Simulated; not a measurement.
**Na4TlP2 (element-swapped structure): how the settings move a single-point run**

Question: which choices in the input matter for Na4TlP2 (element-swapped structure)?

Computed with an electronic-structure code (reference: DFT r2SCAN, plane waves, PAW, scalar-relativistic, no spin polarisation, unless a step's input says otherwise).

1 further run of the same task is left out (it didn't finish).

## Step 1: The starting structure

Symmetry: P1, No. 1, triclinic system. The conventional cell has a = 5.051 Å, b = 5.051 Å, c = 9.040 Å, α = 73.80°, β = 73.80°, γ = 60.02°. Around Na (site symmetry 1) lie 6 Na at 2.75 to 3.65 Å and 4 P at 2.76 to 3.37 Å. Around Na (site symmetry 1) lie 4 P at 2.85 to 3.19 Å and 3 Na at 3.17 to 3.26 Å. Tl (site symmetry 1) has 2 P at 2.01 to 2.67 Å as nearest neighbours. P (site symmetry 1) has 1 Tl at 2.67 Å and 7 Na at 2.68 to 3.27 Å as nearest neighbours. P (site symmetry 1) has 1 Tl at 2.01 Å and 1 Na at 2.56 Å as nearest neighbours. Around Na (site symmetry 1) lie 2 P at 2.68 to 2.99 Å. Around Na (site symmetry 1) lie 2 P at 2.56 to 3.00 Å and 1 Na at 2.75 Å and 1 Tl at 2.91 Å.

Coordinates:

```cif
data_structure
_symmetry_space_group_name_H-M 'P1'
_symmetry_Int_Tables_number 1
_cell_length_a 5.0507
_cell_length_b 5.0510
_cell_length_c 9.0401
_cell_angle_alpha 73.799
_cell_angle_beta 73.801
_cell_angle_gamma 60.019
_cell_volume 189.11
loop_
_atom_site_label
_atom_site_type_symbol
_atom_site_symmetry_multiplicity
_atom_site_Wyckoff_symbol
_atom_site_fract_x
_atom_site_fract_y
_atom_site_fract_z
_atom_site_occupancy
Na1 Na 1 a 0.77017 0.83038 0.61973 1
Na2 Na 1 a 0.13939 0.22198 0.40763 1
Tl1 Tl 1 a 0.94412 0.01741 0.98706 1
P1 P 1 a 0.87235 0.94770 0.29673 1
P2 P 1 a 0.06337 0.06241 0.75360 1
Na3 Na 1 a 0.56047 0.56717 0.23201 1
Na4 Na 1 a 0.47213 0.30678 0.78874 1
```

## Step 2: The reference run

input.yaml

```yaml
crystal:
  lattice:
    - [5.05074112, -0.00075986, -0.00086582]
    - [-2.52602799, 4.37547279, 8.275e-05]
    - [-0.00102727, -2.9174104, 8.5582479]
  atoms:
    - { symbol: Na, position: [0.220286, 0.450113, 0.619733] }
    - { symbol: Na, position: [0.769003, 0.629613, 0.40763] }
    - { symbol: Tl, position: [0.948585, 0.004469, 0.987057] }
    - { symbol: P, position: [0.116777, 0.244431, 0.296732] }
    - { symbol: P, position: [0.879384, 0.816012, 0.753601] }
    - { symbol: Na, position: [0.359647, 0.79918, 0.232008] }
    - { symbol: Na, position: [0.567659, 0.095526, 0.788742] }
kpoints:
  mp_grid: { grid: [4, 4, 2], shift: [0.0, 0.0, 0.5] }
magnetization:
  spin_polarized: false
scf:
  occupations: { method: cold, width: 0.0384 }
hamiltonian:
  pseudopotentials: { kind: paw }
  xc: r2scan
basis:
  ecutwfc: 500
output:
  forces: true
  stress: true
  eigenvalues: true
  write_density: true
  write_potential: true
  elf: true
  volumetric_format: npy
```

Launch:

```console
dft run input.yaml --threads 1 --pin off --max-ram 2560MiB --backend cpu --events-out ev --progress --plain --runs-dir out
```

Log, shortened:

```text
Warning: RAYON_NUM_THREADS=1 ignored (pool sized by the plan → 1); use --threads N
[...]
Pseudopotentials: kind: paw
Pseudopotential: Na, paw, valence charge 9, recommended cutoff 500 eV (meta_gga), Na.paw
Pseudopotential: Tl, paw, valence charge 13, recommended cutoff 500 eV (meta_gga), Tl.paw
Pseudopotential: P, paw, valence charge 5, recommended cutoff 500 eV (meta_gga), P.paw
Functional definition: r2SCAN
[...]
Crystal: 7 atoms, lattice volume = 189.110 Å³
Basis set: ecut = 500 eV, 4809 PW (Γ), exchange–correlation on 160×160×288 points (64 copies of the dense FFT grid, shifted against one another)
Bands: 37, of which v1, the nominal top of the filled ones, is band 30 counted from 1 (29 counted from 0)
Symmetry: 1 space group operations
Space group: P1 (ITA 1), of the structure as read, at distance tolerance 5.7e-5 Å
k-points: 16 of 32 (time reversal used)
[...]
SCF iter   1: F=—  HF=-18930.855963 eV  |F-HF|=—  |Δ(HF+E_count)|=         —  Δρ=7.70e-3  dr2=1.01e-1  dr2_τ=4.71e-2  ethr=1.77e-3  ⟨swp⟩=10.0  Hψ=2923  notcnv=0  defer=4
[...]
SCF iter  11: F=-18930.866292 eV  HF=-18930.866292 eV  |F-HF|=3.20e-8  |Δ(HF+E_count)|=   8.07e-9  S|Δr|=    0.00e0  Δρ=3.42e-6  dr2=8.41e-8  dr2_τ=8.29e-10  ethr=1.69e-10  ⟨swp⟩=18.1  Hψ=5597  notcnv=0
[...]
SCF converged after 11 iterations
Stability not checked: this state was not tested for a lower state beside it, because cold or Methfessel-Paxton smearing, or corrected tetrahedra, fill the levels in a way that the test cannot read (fill_not_monotonic; see scf.lower_state_search)
Free energy (F): -18930.866292 eV
[...]
E sigma→0 (E₀):  -18930.866415 eV
Entropy (-TS):   0.000368 eV (0.053 meV/atom)
Fermi energy:    4.887205 eV
Step filling:    the computed levels leave a gap of 0.0435 eV = 1.1 smearing widths at the electron count; against every level under it full and every level over it empty, smearing changes F+E_penalty+E_count by +0.924 meV and its σ→0 estimate by +0.801 meV
[...]
--- Forces (eV/Å), atoms counted from 1 ---
  atom   1  Na    -0.17878882    -0.60194285    -0.03737623
  atom   2  Na     0.33380533     0.03881827    -0.23595417
  atom   3  Tl    -0.16871781     0.58673607    11.77989275
  atom   4  P     -0.36037972    -0.81051983    -0.84941761
  atom   5  P      1.54853030    -1.10205810   -10.63923291
  atom   6  Na     0.03649167     0.70550477    -0.14531587
  atom   7  Na    -1.21087346     1.18342865     0.12740522
[...]
--- Stress (GPa, compression-positive) ---
        0.979724      -0.796625      -0.993410
       -0.796625       0.571890       1.191736
       -0.993410       1.191736      16.357232
  P = ⅓ Tr σ = 5.9696 GPa (59.696 kbar)
--- Band table (eV; the first three rows and the last of 16) ---
[...]
```

It took 21 s on 1 thread of Intel Xeon 6975P-C (Granite Rapids), shared host; peak memory 0.97 GiB.

## Step 3: Variant: mp_grid.shift [0.5, 0.5, 0.5], scf.algorithm density_mixing

Changes to input.yaml since step 2:

```diff
@@ -14,3 +14,3 @@
 kpoints:
-  mp_grid: { grid: [4, 4, 2], shift: [0.0, 0.0, 0.5] }
+  mp_grid: { grid: [4, 4, 2], shift: [0.5, 0.5, 0.5] }
 magnetization:
@@ -19,2 +19,3 @@
   occupations: { method: cold, width: 0.0384 }
+  algorithm: density_mixing
 hamiltonian:
@@ -28,5 +29 @@
   eigenvalues: true
-  write_density: true
-  write_potential: true
-  elf: true
-  volumetric_format: npy
```

Launch:

```console
dft run input.yaml --threads 1 --pin off --max-ram 2560MiB --backend cpu --events-out ev --progress --plain --runs-dir out
```

Log, shortened:

```text
Warning: RAYON_NUM_THREADS=1 ignored (pool sized by the plan → 1); use --threads N
[...]
[... 5 set-up lines as earlier in the session ...]
[...]
Crystal: 7 atoms, lattice volume = 189.110 Å³
Basis set: ecut = 500 eV, 4809 PW (Γ), exchange–correlation on 160×160×288 points (64 copies of the dense FFT grid, shifted against one another)
Bands: 37, of which v1, the nominal top of the filled ones, is band 30 counted from 1 (29 counted from 0)
[... 2 set-up lines as earlier in the session ...]
k-points: 16 of 32 (time reversal used)
[...]
E sigma→0 (E₀):  -18930.863223 eV
Entropy (-TS):   -0.002179 eV (-0.311 meV/atom)
Fermi energy:    4.894239 eV
Step filling:    the computed levels leave a gap of 0.0012 eV = 0.0 smearing widths at the electron count; against every level under it full and every level over it empty, smearing changes F+E_penalty+E_count by -1.449 meV and its σ→0 estimate by -0.723 meV
[...]
--- Forces (eV/Å), atoms counted from 1 ---
  atom   1  Na    -0.18298112    -0.60058463    -0.02837959
  atom   2  Na     0.33510803     0.03520516    -0.23887927
  atom   3  Tl    -0.18346891     0.58718025    11.77043285
  atom   4  P     -0.36451948    -0.77753382    -0.78702845
  atom   5  P      1.57725812    -1.12605375   -10.70024719
  atom   6  Na     0.03653248     0.70502421    -0.16145802
  atom   7  Na    -1.21789810     1.17682093     0.14570901
[...]
--- Stress (GPa, compression-positive) ---
        0.955068      -0.863099      -1.029576
       -0.863099       0.274618       1.190099
       -1.029576       1.190100      16.310592
  P = ⅓ Tr σ = 5.8468 GPa (58.468 kbar)
--- Band table (eV; the first three rows and the last of 16) ---
[...]
```

Wall time 18 s (1 thread of Intel Xeon 6975P-C (Granite Rapids), shared host); peak memory 0.99 GiB.

Changing the k-point mesh and solver hardly moves the energy: +0.3 meV/atom.

## Step 4: Changed: lower_state_search light, ecutwfc 22.0 Ry

Changes to input.yaml since step 2:

```diff
@@ -19,2 +19,3 @@
   occupations: { method: cold, width: 0.0384 }
+  lower_state_search: light
 hamiltonian:
@@ -23,3 +24,3 @@
 basis:
-  ecutwfc: 500
+  ecutwfc: "22.0 Ry"
 output:
```

Launch:

```console
dft run input.yaml --threads 1 --pin off --max-ram 2560MiB --backend cpu --events-out ev --progress --plain --runs-dir out
```

Log, shortened:

```text
Warning: basis.ecutwfc = 299.325248705868 eV is below the records' recommended 500 eV, and the density's cutoff is lower with it unless basis.ecutrho_ratio is high enough to keep the records' density cutoff: compare with a run at a higher cutoff
Warning: RAYON_NUM_THREADS=1 ignored (pool sized by the plan → 1); use --threads N
[...]
[... 5 set-up lines as earlier in the session ...]
[...]
Crystal: 7 atoms, lattice volume = 189.110 Å³
Basis set: ecut = 299.325248705868 eV, 2209 PW (Γ), exchange–correlation on 120×120×216 points (64 copies of the dense FFT grid, shifted against one another)
Bands: 37, of which v1, the nominal top of the filled ones, is band 30 counted from 1 (29 counted from 0)
[... 1 set-up line as earlier in the session ...]
[...]
Free energy (F): -18930.489889 eV
[...]
E sigma→0 (E₀):  -18930.490012 eV
Entropy (-TS):   0.000372 eV (0.053 meV/atom)
Fermi energy:    4.889948 eV
Step filling:    the computed levels leave a gap of 0.0419 eV = 1.1 smearing widths at the electron count; against every level under it full and every level over it empty, smearing changes F+E_penalty+E_count by +0.927 meV and its σ→0 estimate by +0.803 meV
[...]
--- Forces (eV/Å), atoms counted from 1 ---
  atom   1  Na    -0.17760172    -0.60146276    -0.04012819
  atom   2  Na     0.33086346     0.03708798    -0.23680158
  atom   3  Tl    -0.17202413     0.58631016    11.83137193
  atom   4  P     -0.35546635    -0.80727066    -0.84322000
  atom   5  P      1.54826328    -1.10130785   -10.69473532
  atom   6  Na     0.03573274     0.70440155    -0.14645824
  atom   7  Na    -1.20951579     1.18205139     0.12867490
[...]
--- Stress (GPa, compression-positive) ---
        0.987982      -0.797918      -1.002100
       -0.797918       0.571552       1.197227
       -1.002102       1.197226      16.435462
  P = ⅓ Tr σ = 5.9983 GPa (59.983 kbar)
--- Band table (eV; the first three rows and the last of 16) ---
[...]
```

It took 12 s on 1 thread of Intel Xeon 6975P-C (Granite Rapids), shared host; peak memory 0.64 GiB.

Changing the search for lower states and cutoff moves the energy by +53.8 meV/atom, and the largest force goes from 11.80 to 11.85 eV/Å. The log warns that the cutoff is under what these potentials recommend, so the shift holds truncation error. Cost: 12 SCF cycles against 11, 12 s against 21 s.

## Step 5: Changing settings: mp_grid.grid [3, 3, 2], chi_scale 0.3, scf.algorithm direct_min

Changes to input.yaml since step 2:

```diff
@@ -14,3 +14,3 @@
 kpoints:
-  mp_grid: { grid: [4, 4, 2], shift: [0.0, 0.0, 0.5] }
+  mp_grid: { grid: [3, 3, 2], shift: [0.0, 0.0, 0.5] }
 magnetization:
@@ -19,2 +19,4 @@
   occupations: { method: cold, width: 0.0384 }
+  initial_density: { chi_scale: 0.3 }
+  algorithm: direct_min
 hamiltonian:
@@ -28,5 +30 @@
   eigenvalues: true
-  write_density: true
-  write_potential: true
-  elf: true
-  volumetric_format: npy
```

Launch:

```console
dft run input.yaml --threads 1 --pin off --max-ram 2560MiB --backend cpu --events-out ev --progress --plain --runs-dir out
```

Log, shortened:

```text
Warning: RAYON_NUM_THREADS=1 ignored (pool sized by the plan → 1); use --threads N
[...]
[... 5 set-up lines as earlier in the session ...]
[...]
Crystal: 7 atoms, lattice volume = 189.110 Å³
Basis set: ecut = 500 eV, 4809 PW (Γ), exchange–correlation on 160×160×288 points (64 copies of the dense FFT grid, shifted against one another)
Bands: 37, of which v1, the nominal top of the filled ones, is band 30 counted from 1 (29 counted from 0)
[... 2 set-up lines as earlier in the session ...]
k-points: 9 of 18 (time reversal used)
[...]
Free energy (F): -18930.745412 eV
[...]
E sigma→0 (E₀):  -18930.745861 eV
Entropy (-TS):   0.001350 eV (0.193 meV/atom)
Fermi energy:    4.888038 eV
[...]
--- Forces (eV/Å), atoms counted from 1 ---
  atom   1  Na    -0.17795302    -0.59374951    -0.03994285
  atom   2  Na     0.33441826     0.03332166    -0.23382387
  atom   3  Tl    -0.22973920     0.58402970    11.71514293
  atom   4  P     -0.36172571    -0.77057279    -0.79254301
  atom   5  P      1.60573175    -1.11627738   -10.63287787
  atom   6  Na     0.04670313     0.70810795    -0.12634297
  atom   7  Na    -1.21739454     1.15511231     0.11050221
[...]
--- Stress (GPa, compression-positive) ---
        1.585693      -0.741181      -0.922617
       -0.741181       0.988313       1.191139
       -0.922617       1.191139      16.309537
  P = ⅓ Tr σ = 6.2945 GPa (62.945 kbar)
--- Band table (eV; the first three rows and the last of 9) ---
[...]
```

It took 52 s on 1 thread of Intel Xeon 6975P-C (Granite Rapids), shared host; peak memory 0.95 GiB.

Changing the k-point mesh, start and solver moves the energy by +17.3 meV/atom, and the pressure goes from 6.0 to 6.3 GPa and the largest force goes from 11.80 to 11.73 eV/Å. The energy is not variational in the mesh, so the sign tells nothing. Of the settings changed, the mesh is the one that moves energies this far. The variant is not converged in its settings.

## Step 6: All runs together

```tsv
run	ending	energy change	pressure (GPa)	gap (eV)	force (eV/Å)	cycles	time
reference	converged	0	6.0	0.00	11.80	11	21 s
1: mp_grid.shift [0.5, 0.5, 0.5], scf.algorithm density_mixing	converged	+0.3 meV/atom	5.8	0.00	11.79	12	18 s
2: lower_state_search light, ecutwfc 22.0 Ry	converged	+53.8 meV/atom	6.0	0.00	11.85	12	12 s
3: mp_grid.grid [3, 3, 2], chi_scale 0.3, scf.algorithm direct_min	converged	+17.3 meV/atom	6.3	0.00	11.73	13	52 s
```

Times don't compare one to one where runs were asked for different outputs or read a saved state (see the inputs); cycles may leave out searches for a lower state.

Residual by cycle in the longest SCF loop of each run; runs are numbered as in the table. The quantity is the density residual dr2, in eV.

```tsv
cycle	reference	run 1	run 2	run 3
1	0.101	0.101	0.0852	36.8
2	0.0418	0.0397	0.025	17.3
3	0.00684	0.00938	0.0062	0.527
4	0.00182	0.00406	0.00162	0.00206
5	4.2e-4	0.00109	4.7e-4	7.4e-5
6	5.9e-5	1.2e-4	5.6e-5	3.7e-6
8	4.5e-6	1.2e-5	5.0e-6	1.1e-4
9	9.4e-7	2.6e-6	9.5e-7	5.1e-5
10	4.0e-7	9.2e-7	4.5e-7	5.6e-6
11	8.4e-8	2.7e-7	1.0e-7	8.2e-7
12	-	7.4e-8	2.8e-8	1.1e-7
13	-	-	-	1.3e-8
```

What this shows: Of the converged runs whose energies compare with the reference's, «lower_state_search light, ecutwfc 22.0 Ry» moves the energy most (+53.8 meV/atom) and «mp_grid.shift [0.5, 0.5, 0.5], scf.algorithm density_mixing» least (+0.3 meV/atom). Run 2 ran under the cutoff that the potentials recommend, as the log warns, so basis error is mixed into its values.

The reference is no final answer either: it is run without spin, though an odd electron count or open d shells could carry moments; its mesh is coarse for a cell with so small a gap or none; the cell is far from equilibrium (6 GPa, forces up to 11.8 eV/Å), so its values aren't those of the relaxed material; the structure is made up and not relaxed.
